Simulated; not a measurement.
**TlWS3: one candidate structure**

Where does TlWS3 go from the start given, BaTiO3 type (P4/mmm, No. 123)?

Program: an electronic-structure code. Level of theory: DFT PBE, scalar-relativistic, plane waves, PAW. These are calculated values, not measurements.

2 further runs of the same task are left out: 2 set aside as unsound or not needed. Runs told in other sessions of the task aren't counted.

## 1. The starting structure

It takes space group P4/mmm (No. 123, tetragonal). Conventional cell: a = 4.527 Å, b = 4.527 Å, c = 4.547 Å, α = 90.00°, β = 90.00°, γ = 90.00°. Tl (site symmetry 4/mmm) is surrounded by 12 S at 3.20 to 3.21 Å. Around W (site symmetry 4/mmm) lie 6 S at 2.26 to 2.27 Å. S (site symmetry 4/mmm) has 2 W at 2.27 Å and 4 Tl at 3.20 Å in its first shell of neighbours. S (site symmetry mmm) is surrounded by 2 W at 2.26 Å and 4 Tl at 3.21 Å.

As a file:

```
Tl W S
1.0
     4.52671    0.00000    0.00000
     0.00000    4.52671    0.00000
     0.00000    0.00000    4.54730
Tl W S
1 1 3
Direct
  0.00000 0.00000 0.00000
  0.50000 0.50000 0.50000
  0.50000 0.50000 0.00000
  0.50000 0.00000 0.50000
  0.00000 0.50000 0.50000
```

This is candidate A: BaTiO3 type (P4/mmm, No. 123).

## 2. A first look at the start (candidate A)

Input file input.yaml:

```yaml
crystal:
  lattice:
    - [4.5267062385, 0.0, 0.0]
    - [0.0, 4.5267062385, 0.0]
    - [0.0, 0.0, 4.5473037818]
  atoms:
    - { symbol: Tl, position: [0.0, 0.0, 0.0] }
    - { symbol: W, position: [0.5, 0.5, 0.5] }
    - { symbol: S, position: [0.5, 0.5, 0.0] }
    - { symbol: S, position: [0.5, 0.0, 0.5] }
    - { symbol: S, position: [0.0, 0.5, 0.5] }
basis:
  ecutwfc: 420
kpoints:
  mp_grid: { grid: [4, 4, 4] }
hamiltonian:
  xc: pbe
scf:
  occupations: { method: gaussian, width: 0.1 }
  lower_state_search: "off"
output:
  forces: true
  stress: true
  eigenvalues: true
```

Run with:

```console
$ dft run input.yaml --threads 1 --pin off --max-ram 2560MiB --backend cpu --events-out ev --progress --plain --runs-dir out
```

The log of the run, shortened:

```text
[...]
SCF converged after 6 iterations
Free energy (F): -24535.275659 eV
[...]
E sigma→0 (E₀):  -24535.260785 eV
Entropy (-TS):   -0.029749 eV (-5.950 meV/atom)
Fermi energy:    11.746078 eV
[...]
--- Forces (eV/Å), atoms counted from 1 ---
  atom   1  Tl     0.00000000     0.00000000     0.00000000
  atom   2  W      0.00000000     0.00000000     0.00000000
  atom   3  S      0.00000000     0.00000000     0.00000000
  atom   4  S     -0.00000000     0.00000000     0.00000000
  atom   5  S     -0.00000000     0.00000000     0.00000000
[...]
--- Stress (GPa, compression-positive) ---
       21.282229       0.000000       0.000000
        0.000000      21.282229       0.000000
        0.000000       0.000000      20.717343
  P = ⅓ Tr σ = 21.0939 GPa (210.939 kbar)
--- Band table (eV; the first three rows and the last of 18) ---
  k-point 0: bands = ["-63.5242", "-27.8876", "-27.8876", "-27.8742", "-3.7712", "-1.7977", "-1.7665", "0.6727", "0.6727", "0.6754", "0.7390", "0.7428", "6.2671", "6.2980", "6.2980", "6.8536", "9.3426", "9.3626", "9.3626", "9.4582", "9.4779", "9.4779", "10.2791", "10.2816", "10.2816", [...]
[...]
```

Run time: 4.5 s. Hardware: 1 thread of Arm Neoverse N1, shared host; peak memory 0.35 GiB.

Read-out: pressure 21.1 GPa, largest force 0.00 eV/Å, gap on this mesh none (metal). With stress or forces this large, a rough relaxation on a coarse mesh goes ahead of the careful one.

## 3. A loose first relaxation (candidate A)

Changes to input.yaml since step 2:

```diff
@@ -24 +24,6 @@
   eigenvalues: true
+relax:
+  adjacent_minimum: "off"
+  f_tol: 0.04
+  max_steps: 70
+  cell: { stress_tol: 0.4 }
```

Run with:

```console
$ dft run input.yaml --threads 1 --pin off --max-ram 2560MiB --backend cpu --events-out ev --progress --plain --runs-dir out
```

The log of the run:

```text
Warning: RAYON_NUM_THREADS=1 ignored (pool sized by the plan → 1); use --threads N
Engine: dft, aarch64-unknown-linux-gnu
Pseudopotentials: kind: paw
Pseudopotential: Tl, paw, valence charge 13, recommended cutoff 420 eV (normal), Tl.paw
Pseudopotential: W, paw, valence charge 14, recommended cutoff 420 eV (normal), W.paw
Pseudopotential: S, paw, valence charge 6, recommended cutoff 420 eV (normal), S.paw
Functional definition: PBE
  parameter kappa = 0.804
  parameter beta = 0.06672455060314922
  exchange = pbe_x(kappa = kappa, mu = beta*pi^2/3)
  correlation = pbe_c(beta = beta)
Crystal: 5 atoms, lattice volume = 93.179 Å³
Basis set: ecut = 420 eV, 1839 PW (Γ), exchange–correlation on 64×64×64 points (8 copies of the dense FFT grid, shifted against one another)
Bands: 28, of which v1, the nominal top of the filled ones, is band 23 counted from 1 (22 counted from 0)
Symmetry: 16 space group operations
Space group: P4/mmm (ITA 123), of the structure as read, at distance tolerance 4.5e-5 Å
k-points: 18 of 64
Non-local potential: Tl, projectors of the file, l = 0: 2, l = 1: 2, l = 2: 2, l = 3: 1
Non-local potential: W, projectors of the file, l = 0: 3, l = 1: 2, l = 2: 2, l = 3: 1
Non-local potential: S, projectors of the file, l = 0: 2, l = 1: 2, l = 2: 2
PAW form: soft (Blöchl's): semilocal exchange-correlation on the pseudo side does not see the compensation charge
PAW one-centre angular grid: Tl, 590 points (default); XC on 64 Gauss nodes
PAW one-centre angular grid: W, 590 points (default); XC on 64 Gauss nodes
PAW one-centre angular grid: S, 110 points (default); XC on 64 Gauss nodes
Initial density: superposition of atomic densities (neutral atoms: chi_scale 0, normalization atom), corrected by the library's trained network
Initial wavefunctions: pseudopotential atomic-orbital guess
Functional: x = pbe(κ = 0.804, μ = 0.2195149727645171), c = pbe(β = 0.06672455060314922)
SCF iter   1: F=—  HF=-24535.280037 eV  |F-HF|=—  |Δ(HF+E_count)|=         —  Δρ=3.06e-3  dr2=1.17e-2  ethr=1.77e-3  ⟨swp⟩=6.0  Hψ=2371  notcnv=0
preconditioner: auto → Kerker (q_TF=auto, 2.417 Å⁻¹)  [metal: Δε(μ)=0.032 eV  Ē_g=9.722 eV  σ=0.100 eV  W_gap=0.18  n_scr=26 (ndim 8)  ℏωp=23.4 eV  f_vac=0.000  D(μ)=6.16/eV (n_scr^D=80)]
SCF iter   2: F=—  HF=-24535.276538 eV  |F-HF|=—  |Δ(HF+E_count)|=   3.50e-3  Δρ=1.80e-3  dr2=5.98e-3  ethr=2.60e-5  ⟨swp⟩=1.2  Hψ=681  notcnv=0
SCF iter   3: F=—  HF=-24535.275394 eV  |F-HF|=—  |Δ(HF+E_count)|=   1.14e-3  Δρ=4.98e-4  dr2=6.21e-4  ethr=1.33e-5  ⟨swp⟩=2.2  Hψ=674  notcnv=0
SCF iter   4: F=—  HF=-24535.275268 eV  |F-HF|=—  |Δ(HF+E_count)|=   1.26e-4  Δρ=1.85e-4  dr2=4.34e-5  ethr=1.38e-6  ⟨swp⟩=2.1  Hψ=668  notcnv=0
SCF iter   5: F=—  HF=-24535.275659 eV  |F-HF|=—  |Δ(HF+E_count)|=   3.90e-4  Δρ=3.11e-5  dr2=8.53e-7  ethr=9.64e-8  ⟨swp⟩=2.0  Hψ=693  notcnv=0
SCF iter   6: F=-24535.275659 eV  HF=-24535.275659 eV  |F-HF|=9.38e-9  |Δ(HF+E_count)|=   5.20e-7  Δρ=6.63e-6  dr2=3.58e-8  ethr=2.22e-10  ⟨swp⟩=8.1  Hψ=2396  notcnv=0
SCF 1 converged in 6 iterations: F = -24535.275659 eV  dr2 = 3.58e-8
relax step   1: F+E_penalty+E_count = -24535.27565914 eV  Δ(F+E_penalty+E_count) = +0.000e0 eV  max|allowed force component| = 5.617e-29 eV/Å  Δτ_max = 0.0000 Å  P = +21.094 GPa  Ω = 93.179 Å³  (6 SCF iters, dr2 threshold 1.00e-7 eV, accepted)
Crystal: 5 atoms, lattice volume = 107.408 Å³
Basis set: ecut = 420 eV, 2103 PW (Γ), exchange–correlation on 64×64×64 points (8 copies of the dense FFT grid, shifted against one another)
Initial density: handed on by an earlier stage of this run
Initial wavefunctions: those handed on with the density
iter 1 solved again at ethr=3.04e-4 eV; its pass at ethr=3.10e-3 eV (dr2=1.37e-1 eV) is discarded
SCF iter   1: F=—  HF=-24536.209917 eV  |F-HF|=—  |Δ(HF+E_count)|=         —  Δρ=8.37e-3  dr2=1.35e-1  ethr=3.04e-4  ⟨swp⟩=1.0  Hψ=2702  notcnv=0
preconditioner: auto → Kerker (q_TF=auto, 2.360 Å⁻¹)  [metal: Δε(μ)=0.000 eV  Ē_g=9.124 eV  σ=0.100 eV  W_gap=0.00  n_scr=26 (ndim 8)  ℏωp=21.8 eV  f_vac=0.003  D(μ)=8.14/eV (n_scr^D=80)]
SCF iter   2: F=—  HF=-24536.188211 eV  |F-HF|=—  |Δ(HF+E_count)|=   2.17e-2  Δρ=4.79e-3  dr2=4.69e-2  ethr=2.99e-4  ⟨swp⟩=1.0  Hψ=504  notcnv=0
SCF iter   3: F=—  HF=-24536.177407 eV  |F-HF|=—  |Δ(HF+E_count)|=   1.08e-2  Δρ=8.88e-4  dr2=1.17e-3  ethr=1.04e-4  ⟨swp⟩=2.3  Hψ=764  notcnv=0
SCF iter   4: F=—  HF=-24536.177839 eV  |F-HF|=—  |Δ(HF+E_count)|=   4.31e-4  Δρ=2.35e-4  dr2=1.28e-4  ethr=2.60e-6  ⟨swp⟩=2.2  Hψ=835  notcnv=0
SCF iter   5: F=—  HF=-24536.178141 eV  |F-HF|=—  |Δ(HF+E_count)|=   3.02e-4  Δρ=7.45e-5  dr2=8.66e-6  ethr=2.84e-7  ⟨swp⟩=2.0  Hψ=829  notcnv=0
SCF iter   6: F=—  HF=-24536.178149 eV  |F-HF|=—  |Δ(HF+E_count)|=   8.01e-6  Δρ=1.77e-5  dr2=6.53e-7  ethr=1.92e-8  ⟨swp⟩=2.1  Hψ=826  notcnv=0
SCF iter   7: F=-24536.178149 eV  HF=-24536.178149 eV  |F-HF|=8.45e-9  |Δ(HF+E_count)|=   1.56e-7  Δρ=5.30e-6  dr2=3.33e-8  ethr=1.11e-9  ⟨swp⟩=5.8  Hψ=2049  notcnv=0
SCF 2 converged in 7 iterations: F = -24536.178149 eV  dr2 = 3.33e-8
relax step   2: F+E_penalty+E_count = -24536.17814875 eV  Δ(F+E_penalty+E_count) = -9.025e-1 eV  max|allowed force component| = 1.495e-29 eV/Å  Δτ_max = 0.0000 Å  P = +1.625 GPa  Ω = 107.408 Å³  energy of the carried Pulay correction = -2.750e-3 eV  (7 SCF iters, dr2 threshold 5.00e-7 eV, accepted)
Crystal: 5 atoms, lattice volume = 108.793 Å³
iter 1 solved again at ethr=1.58e-6 eV; its pass at ethr=3.10e-3 eV (dr2=7.09e-4 eV) is discarded
SCF iter   1: F=—  HF=-24536.186491 eV  |F-HF|=—  |Δ(HF+E_count)|=         —  Δρ=6.32e-4  dr2=5.89e-4  ethr=1.58e-6  ⟨swp⟩=2.0  Hψ=2501  notcnv=0
preconditioner: auto → Kerker (q_TF=auto, 2.355 Å⁻¹)  [metal: Δε(μ)=0.004 eV  Ē_g=9.024 eV  σ=0.100 eV  W_gap=0.02  n_scr=26 (ndim 8)  ℏωp=21.7 eV  f_vac=0.001  D(μ)=8.00/eV (n_scr^D=80)]
SCF iter   2: F=—  HF=-24536.186379 eV  |F-HF|=—  |Δ(HF+E_count)|=   1.11e-4  Δρ=3.62e-4  dr2=2.03e-4  ethr=1.31e-6  ⟨swp⟩=1.0  Hψ=504  notcnv=0
SCF iter   3: F=—  HF=-24536.186515 eV  |F-HF|=—  |Δ(HF+E_count)|=   1.36e-4  Δρ=6.47e-5  dr2=6.38e-6  ethr=4.51e-7  ⟨swp⟩=2.4  Hψ=797  notcnv=0
iter 4 did not close the SCF: its close was put off for the readings that it lacked (scf_convergence_deferred on its scf_iter line)
SCF iter   4: F=-24536.186518 eV  HF=-24536.186517 eV  |F-HF|=4.73e-7  |Δ(HF+E_count)|=   2.29e-6  Δρ=1.97e-5  dr2=4.99e-7  ethr=1.42e-8  ⟨swp⟩=2.0  Hψ=799  notcnv=0
iter 5 did not close the SCF: its close was put off for the readings that it lacked (scf_convergence_deferred on its scf_iter line)
SCF iter   5: F=-24536.186518 eV  HF=-24536.186518 eV  |F-HF|=6.28e-8  |Δ(HF+E_count)|=   5.18e-7  Δρ=5.98e-6  dr2=5.93e-8  ethr=1.11e-9  ⟨swp⟩=2.2  Hψ=806  notcnv=0
SCF iter   6: F=-24536.186518 eV  HF=-24536.186518 eV  |F-HF|=3.61e-9  |Δ(HF+E_count)|=   7.53e-8  Δρ=1.96e-6  dr2=8.55e-9  ethr=1.32e-10  ⟨swp⟩=1.6  Hψ=1456  notcnv=0
SCF 3 converged in 6 iterations: F = -24536.186518 eV  dr2 = 8.55e-9
relax step   3: F+E_penalty+E_count = -24536.18651789 eV  Δ(F+E_penalty+E_count) = -8.369e-3 eV  max|allowed force component| = 1.262e-30 eV/Å  Δτ_max = 0.0000 Å  P = +0.377 GPa  Ω = 108.793 Å³  energy of the carried Pulay correction = -2.997e-3 eV  (6 SCF iters, dr2 threshold 5.00e-7 eV, accepted)
Crystal: 5 atoms, lattice volume = 109.221 Å³
Basis set: ecut = 420 eV, 2105 PW (Γ), exchange–correlation on 64×64×64 points (8 copies of the dense FFT grid, shifted against one another)
iter 1 solved again at ethr=1.86e-7 eV; its pass at ethr=3.10e-3 eV (dr2=8.39e-5 eV) is discarded
SCF iter   1: F=—  HF=-24536.186821 eV  |F-HF|=—  |Δ(HF+E_count)|=         —  Δρ=2.21e-4  dr2=7.61e-5  ethr=1.86e-7  ⟨swp⟩=2.0  Hψ=2452  notcnv=0
preconditioner: auto → Kerker (q_TF=auto, 2.353 Å⁻¹)  [metal: Δε(μ)=0.002 eV  Ē_g=9.006 eV  σ=0.100 eV  W_gap=0.01  n_scr=26 (ndim 8)  ℏωp=21.6 eV  f_vac=0.001  D(μ)=8.02/eV (n_scr^D=80)]
SCF iter   2: F=—  HF=-24536.186986 eV  |F-HF|=—  |Δ(HF+E_count)|=   1.65e-4  Δρ=1.19e-4  dr2=2.37e-5  ethr=1.69e-7  ⟨swp⟩=1.0  Hψ=504  notcnv=0
SCF iter   3: F=—  HF=-24536.186980 eV  |F-HF|=—  |Δ(HF+E_count)|=   5.99e-6  Δρ=2.30e-5  dr2=1.05e-6  ethr=5.26e-8  ⟨swp⟩=2.3  Hψ=795  notcnv=0
iter 4 did not close the SCF: its close was put off for the readings that it lacked (scf_convergence_deferred on its scf_iter line)
SCF iter   4: F=-24536.186980 eV  HF=-24536.186980 eV  |F-HF|=5.77e-8  |Δ(HF+E_count)|=   1.19e-7  Δρ=8.69e-6  dr2=8.65e-8  ethr=2.34e-9  ⟨swp⟩=2.1  Hψ=804  notcnv=0
iter 5 did not close the SCF: its close was put off for the readings that it lacked (scf_convergence_deferred on its scf_iter line)
SCF iter   5: F=-24536.186980 eV  HF=-24536.186980 eV  |F-HF|=9.13e-9  |Δ(HF+E_count)|=   6.54e-8  Δρ=2.40e-6  dr2=1.00e-8  ethr=1.92e-10  ⟨swp⟩=2.2  Hψ=737  notcnv=0
SCF iter   6: F=-24536.186980 eV  HF=-24536.186980 eV  |F-HF|=4.84e-10  |Δ(HF+E_count)|=   1.08e-8  Δρ=7.98e-7  dr2=1.45e-9  ethr=2.22e-11  ⟨swp⟩=1.5  Hψ=1379  notcnv=0
SCF 4 converged in 6 iterations: F = -24536.186980 eV  dr2 = 1.45e-9
relax step   4: F+E_penalty+E_count = -24536.18698048 eV  Δ(F+E_penalty+E_count) = -4.626e-4 eV  max|allowed force component| = 2.524e-29 eV/Å  Δτ_max = 0.0000 Å  P = +0.009 GPa  Ω = 109.221 Å³  energy of the carried Pulay correction = -3.072e-3 eV  (6 SCF iters, dr2 threshold 4.36e-7 eV, accepted)
Basis set: ecut = 420 eV, 2105 PW (Γ), exchange–correlation on 64×64×72 points (8 copies of the dense FFT grid, shifted against one another)
Initial wavefunctions: pseudopotential atomic-orbital guess (no wavefunctions were taken with the density)
iter 1 solved again at ethr=9.05e-8 eV; its pass at ethr=3.10e-3 eV (dr2=4.07e-5 eV) is discarded
SCF iter   1: F=—  HF=-24536.189497 eV  |F-HF|=—  |Δ(HF+E_count)|=         —  Δρ=2.37e-4  dr2=6.69e-6  ethr=9.05e-8  ⟨swp⟩=2.9  Hψ=3556  notcnv=0
preconditioner: auto → Kerker (q_TF=auto, 2.353 Å⁻¹)  [metal: Δε(μ)=0.002 eV  Ē_g=9.006 eV  σ=0.100 eV  W_gap=0.01  n_scr=26 (ndim 8)  ℏωp=21.6 eV  f_vac=0.001  D(μ)=8.01/eV (n_scr^D=80)]
SCF iter   2: F=—  HF=-24536.189817 eV  |F-HF|=—  |Δ(HF+E_count)|=   3.20e-4  Δρ=1.22e-4  dr2=1.58e-6  ethr=1.49e-8  ⟨swp⟩=2.0  Hψ=594  notcnv=0
SCF iter   3: F=—  HF=-24536.189870 eV  |F-HF|=—  |Δ(HF+E_count)|=   5.25e-5  Δρ=1.15e-5  dr2=3.28e-8  ethr=3.50e-9  ⟨swp⟩=2.1  Hψ=882  notcnv=0
iter 4 did not close the SCF: its close was put off for the readings that it lacked (scf_convergence_deferred on its scf_iter line)
SCF iter   4: F=-24536.189870 eV  HF=-24536.189870 eV  |F-HF|=8.99e-10  |Δ(HF+E_count)|=   2.58e-7  Δρ=9.21e-7  dr2=1.83e-9  ethr=7.29e-11  ⟨swp⟩=2.1  Hψ=775  notcnv=0
iter 5 did not close the SCF: its close was put off for the readings that it lacked (scf_convergence_deferred on its scf_iter line)
SCF iter   5: F=-24536.189870 eV  HF=-24536.189870 eV  |F-HF|=1.60e-10  |Δ(HF+E_count)|=  1.49e-10  Δρ=2.86e-7  dr2=2.36e-10  ethr=4.07e-12  ⟨swp⟩=2.0  Hψ=781  notcnv=0
SCF iter   6: F=-24536.189870 eV  HF=-24536.189870 eV  |F-HF|=1.46e-11  |Δ(HF+E_count)|=  5.82e-11  Δρ=8.33e-8  dr2=1.76e-11  ethr=1.00e-12  ⟨swp⟩=2.1  Hψ=1450  notcnv=0
SCF 5 converged in 6 iterations: F = -24536.189870 eV  dr2 = 1.76e-11
relax step   5: F+E_penalty+E_count = -24536.18986976 eV  Δ(F+E_penalty+E_count) = -2.889e-3 eV  max|allowed force component| = 5.049e-30 eV/Å  Δτ_max = 0.0000 Å  P = +0.010 GPa  Ω = 109.221 Å³  stress off target by 5.68e-2 GPa  SCF on the basis re-selected at this cell (its energy is not comparable with the rows above)  (6 SCF iters)
basis re-selected at this cell: Δ(F+E_penalty+E_count) = -2.889e-3 eV, ΔP = +0.001 GPa vs the last step (what re-selecting the basis moved, of the pressure what is left beyond the Pulay correction that the steps carried, after the strain that the cell walked since its last selection, with what the two solves' SCF thresholds leave and, on support functions, any second-order correction that the steps lacked; it is no measure of the basis error at this ecutwfc). The dense FFT grid was sized anew with the basis: this SCF ran on 32×32×36 points, the steps before it on 32×32×32, so part of this shift can come from that change (see relax.cell in the input reference). This SCF's stress stands 5.68e-2 GPa from its target on what of the cell is left free (relax.cell.stress_tol is 4.00e-1 GPa) and its largest allowed force component is 5.05e-30 eV/Å (relax.f_tol is 4.00e-2 eV/Å): within both
SCF converged after 6 iterations
Free energy (F): -24536.189870 eV
Harris-Foulkes:  -24536.189870 eV  (|F-HF|=1.46e-11)
Internal energy: -24536.149810 eV  (E = F + TS)
E sigma→0 (E₀):  -24536.169840 eV
Entropy (-TS):   -0.040060 eV (-8.012 meV/atom)
Fermi energy:    9.235828 eV
--- Per-component energies (eV) ---
  E_band       = -238.248826
  E_kinetic    = 1101.382642
  E_local      = -2494.223370  (includes V_loc(G=0)·N_el)
  E_nonlocal   = 402.742919
  E_hartree    = 901.321172
  E_xc         = -787.987524
  E_vxc        = -641.548401  (∫ρ·V_xc dr)
  E_paw        = -20525.347171  (= ΣΔE_a)
  E_vpaw       = -409.244882  (= ΣTr[D̂ρ^β])
  E_aug_tail   = -0.000028  (compensation charges beyond the density's cutoff)
  E_ewald      = -3134.038451
  E_smearing   = -0.040060  (= −TS)
  E_closure    = 0.000000  (closes the sum)
  Σ components = -24536.189870   (vs F -24536.189870, Δ=0.00e0)
--- Forces (eV/Å), atoms counted from 1 ---
  atom   1  Tl    -0.00000000     0.00000000     0.00000000
  atom   2  W      0.00000000     0.00000000     0.00000000
  atom   3  S      0.00000000     0.00000000     0.00000000
  atom   4  S      0.00000000     0.00000000     0.00000000
  atom   5  S     -0.00000000     0.00000000     0.00000000
  max |Σ_I F_I| component: 7.49e-30 eV/Å
--- Stress (GPa, compression-positive) ---
        0.043215      -0.000000       0.000000
       -0.000000       0.043215       0.000000
        0.000000       0.000000      -0.056778
  P = ⅓ Tr σ = 0.0099 GPa (0.099 kbar)
--- Band table (eV; the first three rows and the last of 18) ---
  k-point 0: bands = ["-66.3272", "-30.5297", "-30.5297", "-30.5241", "-5.1777", "-3.6077", "-3.5867", "-1.6818", "-1.6818", "-1.6803", "-1.6425", "-1.6414", "4.4467", "4.4635", "4.4745", "4.4745", "7.3532", "7.3577", "7.3638", "7.3638", "7.3708", "7.3708", "7.8099", "7.8099", "7.8124", "9.6724", "9.6827", "12.7393"]
  k-point 1: bands = ["-66.3272", "-30.5296", "-30.5296", "-30.5264", "-4.9449", "-3.5750", "-3.5551", "-1.6951", "-1.6951", "-1.6791", "-1.6791", "-1.6355", "3.2486", "4.5058", "4.6408", "4.6408", "6.0195", "6.0195", "7.1786", "7.3640", "7.3706", "7.7293", "7.7293", "9.2215", "9.2215", "9.6925", "10.7639", "13.0080"]
  k-point 2: bands = ["-66.3272", "-30.5296", "-30.5296", "-30.5287", "-4.6698", "-3.5465", "-3.5409", "-1.7171", "-1.7083", "-1.7083", "-1.6779", "-1.6306", "2.8788", "3.4575", "5.0989", "5.0989", "5.1622", "5.1622", "7.0171", "7.3750", "7.8326", "7.8326", "8.2369", "9.7002", "10.2130", "10.2130", "10.5637", "12.1297"]
  k-point 17: bands = ["-66.3271", "-30.5344", "-30.5344", "-30.5285", "-3.4589", "-3.4589", "-3.4366", "-1.6573", "-1.6554", "-1.5555", "-1.5555", "-1.5500", "1.6247", "3.3347", "3.3660", "3.5512", "3.5730", "3.5730", "4.2246", "8.7720", "8.7720", "8.7739", "10.2190", "10.2190", "10.2274", "15.1116", "15.1282", "15.1282"]
--- Relaxed structure (4 steps of the walk, 4 accepted, 1 SCFs on fresh bases) ---
  F+E_penalty+E_count = -24536.18986976 eV   max|allowed force component| = 5.049e-30 eV/Å   (the final SCF, on the basis selected at the relaxed cell)
  cell:  # Å, volume = 109.2206 Å³
    - [4.775416065875847, -1.5384141076541708e-33, 0.0]
    - [3.0768282153083415e-33, 4.775416065875846, 0.0]
    - [0.0, 0.0, 4.789410097689881]
  atoms:
    - { symbol: Tl, position: [-1.8038566586764364e-33, 1.7016923773840958e-34, 0.0] }
    - { symbol: W, position: [0.5, 0.49999999999999994, 0.49999999999999994] }
    - { symbol: S, position: [0.5, 0.49999999999999994, 0.0] }
    - { symbol: S, position: [0.5, -3.4034055291553755e-34, 0.49999999999999994] }
    - { symbol: S, position: [2.110702667135583e-33, 0.49999999999999994, 0.49999999999999994] }
```

It took 26 s on 1 thread of Arm Neoverse N1, shared host; peak memory 0.38 GiB.

Step by step:

| step | E - E(step 1) (eV/cell) | largest force component (eV/Å) | pressure (GPa) | volume (Å³) |
| --- | --- | --- | --- | --- |
| 1 | 0.0000 | 0.0000 | 21.09 | 93.18 |
| 2 | -0.9025 | 0.0000 | 1.63 | 107.41 |
| 3 | -0.9109 | 0.0000 | 0.38 | 108.79 |
| 4 | -0.9113 | 0.0000 | 0.01 | 109.22 |
| 5 | -0.9142 | 0.0000 | 0.01 | 109.22 |

Step 1 is the start. Step 5 repeats the geometry before it on a plane-wave basis chosen anew for that cell, so its energy need not be comparable with the rows above.

|  | before | after | change |
| --- | --- | --- | --- |
| a (Å) | 4.527 | 4.775 | +5.5 % |
| b (Å) | 4.527 | 4.775 | +5.5 % |
| c (Å) | 4.547 | 4.789 | +5.3 % |
| volume (Å³/atom) | 18.64 | 21.84 | +17.2 % |
| shortest distance (Å) | 2.263 | 2.388 | +5.5 % |
| space group (0.01 Å) | P4/mmm | P4/mmm | same |

Forces and stress were held to the start's 16 operations: a distortion of lower symmetry was not tested.

[end of part 1 of 2]
